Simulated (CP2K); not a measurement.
# GFN1-xTB run of GeSiH4F2 (SMILES F[SiH](F)[GeH3])

Aim: the energy change on altering one bond length of GeSiH4F2 at GFN1-xTB, from 2 runs. 

Program for the calculation: CP2K 2026.2.

2 further runs of the same task are left out: 1 that didn't finish, 1 set aside as unsound or not needed. Runs told in other sessions of the task aren't counted.

## 1. The structure to begin with

The species is GeSiH4F2 (8 atoms), meant as a singlet with charge 0. As SMILES, `F[SiH](F)[GeH3]`. Geometry: relaxed at PBE0-D4/def2-TZVP.

Bond lengths: F1–Si2 1.592 Å, Si2–F3 1.592 Å, Si2–Ge4 2.377 Å, Si2–H5 1.481 Å, Ge4–H6 1.536 Å, Ge4–H7 1.534 Å, Ge4–H8 1.536 Å. Some angles: F1–Si2–F3 107.0°, F1–Si2–Ge4 109.5°, F3–Si2–Ge4 109.5°, F1–Si2–H5 107.4°, F3–Si2–H5 107.4°, Ge4–Si2–H5 115.8°, Si2–Ge4–H6 109.5°, Si2–Ge4–H7 110.3°, Si2–Ge4–H8 109.5°, H6–Ge4–H7 109.3°.

## 2. A single-point energy at GFN1-xTB

Contents of job.inp:

```
&GLOBAL
 PROJECT job
 RUN_TYPE ENERGY
 PRINT_LEVEL MEDIUM
&END GLOBAL

&FORCE_EVAL
 METHOD QS
 &DFT
  ! Quickstep
  &QS
   METHOD XTB
   EPS_DEFAULT 1.0E-10
   &XTB
    GFN_TYPE 1
    CHECK_ATOMIC_CHARGES F
   &END XTB
  &END QS
  &POISSON
   PERIODIC NONE
   POISSON_SOLVER ANALYTIC
  &END POISSON
  &SCF
   SCF_GUESS ATOMIC
   EPS_SCF 1.0E-06
   MAX_SCF 40
   &OT
    MINIMIZER CG
    PRECONDITIONER FULL_SINGLE_INVERSE
   &END OT
   &OUTER_SCF
    EPS_SCF 1.0E-06
    MAX_SCF 10
   &END OUTER_SCF
  &END SCF
  ! extra output
  &PRINT
   &MOMENTS
    PERIODIC F
    REFERENCE COM
    MAX_MOMENT 1
   &END MOMENTS
   &MO_CUBES
    NLUMO 3
    NHOMO -1
    WRITE_CUBE F
   &END MO_CUBES
   &HIRSHFELD OFF
   &END HIRSHFELD
  &END PRINT
 &END DFT
 &SUBSYS
  &CELL
   ABC 20 18.8 18.4
   PERIODIC NONE
  &END CELL
  &COORD
   UNIT bohr
   F      2.4600455    -2.6807655     2.2627581
   Si     2.1540988    -0.2392393     0.5308241
   F      3.7475159    -0.7301902    -1.9741969
   Ge    -2.1760196     0.3106710    -0.5315800
   H      3.3570985     1.8976630     1.8800885
   H     -3.7227605     0.7362373     1.8874585
   H     -3.1790863    -2.0344791    -1.9108911
   H     -2.4670375     2.6321995    -2.2495300
  &END COORD
  &TOPOLOGY
   &CENTER_COORDINATES
   &END CENTER_COORDINATES
  &END TOPOLOGY
 &END SUBSYS
&END FORCE_EVAL
```

On the command line:

```console
$ OMP_NUM_THREADS=1 cp2k.psmp -i job.inp > job.out 2>&1
```

What it wrote:

```text
CP2K| version string:                                       CP2K version 2026.2
 CP2K| Input file name                                                   job.inp

 GLOBAL| Basis set file name                                           BASIS_SET
 GLOBAL| Potential file name                                           POTENTIAL
 GLOBAL| Coordinate file name                                      __STD_INPUT__
 GLOBAL| Method name                                                        CP2K
 GLOBAL| Project name                                                        job
 GLOBAL| Run type                                                         ENERGY
 GLOBAL| FFT library                                                       FFTW3
 GLOBAL| Diagonalization library                                       ScaLAPACK
 GLOBAL| Global print level                                               MEDIUM
 GLOBAL| Total number of message passing processes                             1
 GLOBAL| Number of threads for this process                                    1
 GLOBAL| CPU model name                                 Intel(R) Xeon(R) 6975P-C

 CELL| Volume [angstrom^3]:                                          6918.400000
 CELL| Vector a [angstrom]:      20.000     0.000     0.000   |a| =    20.000000
 CELL| Vector b [angstrom]:       0.000    18.800     0.000   |b| =    18.800000
 CELL| Vector c [angstrom]:       0.000     0.000    18.400   |c| =    18.400000
 CELL| Angle (b,c), alpha [degree]:                                    90.000000
 CELL| Angle (a,c), beta  [degree]:                                    90.000000
 CELL| Angle (a,b), gamma [degree]:                                    90.000000
 CELL| Numerically orthorhombic:                                             YES
 CELL| Periodicity                                                          NONE

 GENERATE|  Preliminary Number of Bonds generated:                             0
 GENERATE|  Achieved consistency in connectivity generation.

 xTB| Parameter file                                             xTB1_parameters
 xTB| Basis expansion STO-NG                                                   6
 xTB| Basis expansion STO-NG for Hydrogen                                      4
 xTB| Repulsive pair potential accuracy                               0.1000E-09
 xTB| Repulsive enhancement factor                                      0.000000
 xTB| Halogen interaction potential                                            T
 xTB| Halogen interaction potential cutoff radius                         20.000
 xTB| Nonbonded interactions                                                   F
 xTB| vdW potential type:                                              DFTD3(BJ)
 xTB| D3 Dispersion: Parameter                                         dftd3.dat
 xTB| Huckel constants ks kp kd                        1.850     2.250     2.000
 xTB| Huckel constants ksp k2sh                                  2.080     2.850
 xTB| Mataga-Nishimoto exponent                                            2.000
 xTB| Repulsion potential exponent                                         1.500
 xTB| Coordination number scaling kcn(s) kcn(p) kc     0.006    -0.003    -0.005
 xTB| Electronegativity scaling                                           -0.007
 xTB| Halogen potential scaling kxr kx2                          1.300     0.440
 xTB| SCC mixer:                                                       AUTO
 xTB| tblite accuracy:                                                 1.000E+00
 xTB| tblite SCC mixer damping:                                            0.400
 xTB| tblite SCC mixer iterations:                                           250
 xTB| tblite SCC mixer memory:                                               250
 xTB| tblite SCC mixer solver:                                         GVD
 xTB| tblite SCC mixer omega0:                                         1.000E-02
 xTB| tblite SCC mixer min weight:                                     1.000E+00
 xTB| tblite SCC mixer max weight:                                     1.000E+05
 xTB| tblite SCC mixer weight factor:                                  1.000E-02

 vdW POTENTIAL|                                                   Pair Potential
 vdW POTENTIAL|          DFT-D3 (Version 3.1)
 vdW POTENTIAL|          Potential Form: S. Grimme et al, JCP 132: 154104 (2010)
 vdW POTENTIAL|          BJ Damping: S. Grimme et al, JCC 32: 1456 (2011)
 vdW POTENTIAL|          Cutoff Radius [Bohr]:                             15.00
 vdW POTENTIAL|          s6 Scaling Factor:                               1.0000
 vdW POTENTIAL|          a1 Damping Factor:                               0.6300
 vdW POTENTIAL|          s8 Scaling Factor:                               2.4000
 vdW POTENTIAL|          a2 Damping Factor:                               5.0000
 vdW POTENTIAL|          Cutoff for CN calculation:                   0.1000E-05

 ATOMIC KIND INFORMATION

  1. Atomic kind: F                                     Number of atoms:       2

     Orbital Basis Set                                           Fluorine_STO-6G

       Number of orbital shell sets:                                           2
       Number of orbital shells:                                               2
       Number of primitive Cartesian functions:                               12
       Number of Cartesian basis functions:                                    4
       Number of spherical basis functions:                                    4
       Norm type:                                                              2

[... 103 lines left out ...]
 POISSON| Solver                                                        ANALYTIC
 POISSON| Periodicity                                                       NONE

 Extrapolation method: initial_guess

 Number of electrons:                                                         26
 Number of occupied orbitals:                                                 13
 Number of molecular orbitals:                                                13

 Number of orbital functions:                                                 34
 Number of independent orbital functions:                                     34

 SCF WAVEFUNCTION OPTIMIZATION

  ----------------------------------- OT ---------------------------------------
  Minimizer      : CG                  : conjugate gradient
  Preconditioner : FULL_SINGLE_INVERSE : inversion of
                                         H + eS - 2*(Sc)(c^T*H*c+const)(Sc)^T
  Precond_solver : DEFAULT
  Line search    : 2PNT                : 2 energies, one gradient
  stepsize       :    0.08000000                  energy_gap     :    0.08000000
  eps_taylor     :   0.10000E-15                  max_taylor     :             4
  ----------------------------------- OT ---------------------------------------

  Step     Update method      Time    Convergence         Total energy    Change
  ------------------------------------------------------------------------------
     1 OT CG       0.80E-01    0.0     0.14478234       -15.8928819168 -1.59E+01
     - OT LS       0.38E-01    0.0                      -15.8475204595
     2 OT CG       0.38E-01    0.0     0.04662880       -16.0858632484 -1.93E-01
[... 35 lines of this table left out ...]
    20 OT CG       0.64E-01    0.0     0.00000088       -16.1154553982 -2.36E-11

  *** SCF run converged in    20 steps ***

  Core Hamiltonian energy:                                    -16.21063468030179
  Repulsive potential energy:                                   0.05622551095898
  Electronic energy:                                            0.03526664467185
  DFTB3 3rd order energy:                                       0.00581374269169
  Dispersion energy:                                           -0.00212661617454
  Correction for halogen bonding:                               0.00000000000000

  Total energy:                                               -16.11545539815382

  outer SCF iter =    1 RMS gradient =   0.88E-06 energy =        -16.1154553982
  outer SCF loop converged in   1 iterations or   39 steps

 MULLIKEN POPULATION ANALYSIS

  # Atom   Element   Kind        Atomic population                    Net charge
       1     F          1                 7.210509                     -0.210509
       3     F          1                 7.210536                     -0.210536
       2     Si         2                 3.485348                      0.514652
[... 4 lines of this table left out ...]
       8     H          4                 1.041984                     -0.041984
 # Total charge                          26.000000                      0.000000

 TB_DIPOLE| Dipole type                                             non-periodic
 TB_DIPOLE| Ref. Point [Bohr]      18.98510573      17.46759556      17.24843715
 TB_DIPOLE| Moment [a.u.]           0.01627349       0.49439411       0.23268696
 TB_DIPOLE| Moment [Debye]          0.04136308       1.25662437       0.59143121
 TB_DIPOLE| Derivative [a.u.]       0.00000000       0.00000000       0.00000000

 -------------------------------------------------------------------------------
 ----                             MULTIGRID INFO                            ----
 -------------------------------------------------------------------------------
 total grid count     :          4160              cutoff [a.u.]            1.00

 PW_GRID| Information for grid number                                          2
 PW_GRID| Cutoff [a.u.]                                                      1.0
 PW_GRID| spherical cutoff:                                                   NO
 PW_GRID|   Bounds   1             -9       8                Points:          18
 PW_GRID|   Bounds   2             -7       7                Points:          15
 PW_GRID|   Bounds   3             -7       7                Points:          15
 PW_GRID| Volume element (a.u.^3)   11.53         Volume (a.u.^3)     46687.6780
 PW_GRID| Grid span                                                    FULLSPACE

 POISSON| Solver                                                        ANALYTIC
 POISSON| Periodicity                                                       NONE

  Eigenvalues of the occupied subspace spin            1
 ---------------------------------------------
      -0.85922277     -0.85893195     -0.66679320     -0.61112567
      -0.57923679     -0.57123290     -0.56839003     -0.56486245
      -0.54918127     -0.52220806     -0.48273537     -0.48272275
      -0.43212823
 Fermi Energy [eV] :  -11.758807

 ENERGY| Total FORCE_EVAL ( QS ) energy [hartree]            -16.115455398153816

 MEMORY| Estimated peak process memory [MiB]                                 204

 -------------------------------------------------------------------------------
 ----                             MULTIGRID INFO                            ----
 -------------------------------------------------------------------------------
 total grid count     :         10216              cutoff [a.u.]            1.00

 -------------------------------------------------------------------------------
 -                                                                             -
 -                                T I M I N G                                  -
 -                                                                             -
 -------------------------------------------------------------------------------
 SUBROUTINE                       CALLS  ASD         SELF TIME        TOTAL TIME
                                MAXIMUM       AVERAGE  MAXIMUM  AVERAGE  MAXIMUM
 CP2K                                 1  1.0    0.005    0.005    0.209    0.209
 qs_energies                          1  2.0    0.000    0.000    0.156    0.156
 scf_env_do_scf                       1  3.0    0.000    0.000    0.147    0.147
 scf_env_do_scf_inner_loop           39  4.0    0.001    0.001    0.140    0.140
 qs_scf_new_mos                      39  5.0    0.000    0.000    0.130    0.130
 qs_scf_loop_do_ot                   39  6.0    0.000    0.000    0.130    0.130
 ot_scf_mini                         39  7.0    0.000    0.000    0.121    0.121
 dbcsr_multiply_generic             584  9.8    0.007    0.007    0.110    0.110
 ot_mini                             39  8.0    0.000    0.000    0.056    0.056
 make_m2s                          1168 10.8    0.004    0.004    0.056    0.056
 qs_ot_get_derivative                20  9.0    0.000    0.000    0.051    0.051
 qs_init_subsys                       1  2.0    0.001    0.001    0.048    0.048
 qs_ot_get_p                         40  8.0    0.000    0.000    0.044    0.044
 qs_dispersion_pairpot_init           1  3.0    0.042    0.042    0.042    0.042
 qs_ot_get_derivative_diag           18 10.0    0.000    0.000    0.035    0.035
 -------------------------------------------------------------------------------

 -------------------------------------------------------------------------------
```

Wall time 0.98 s (1 thread of Intel Xeon 6975P-C (Granite Rapids), shared host); peak memory 0.2 GiB.

(Part 1 of 2 ends here.)
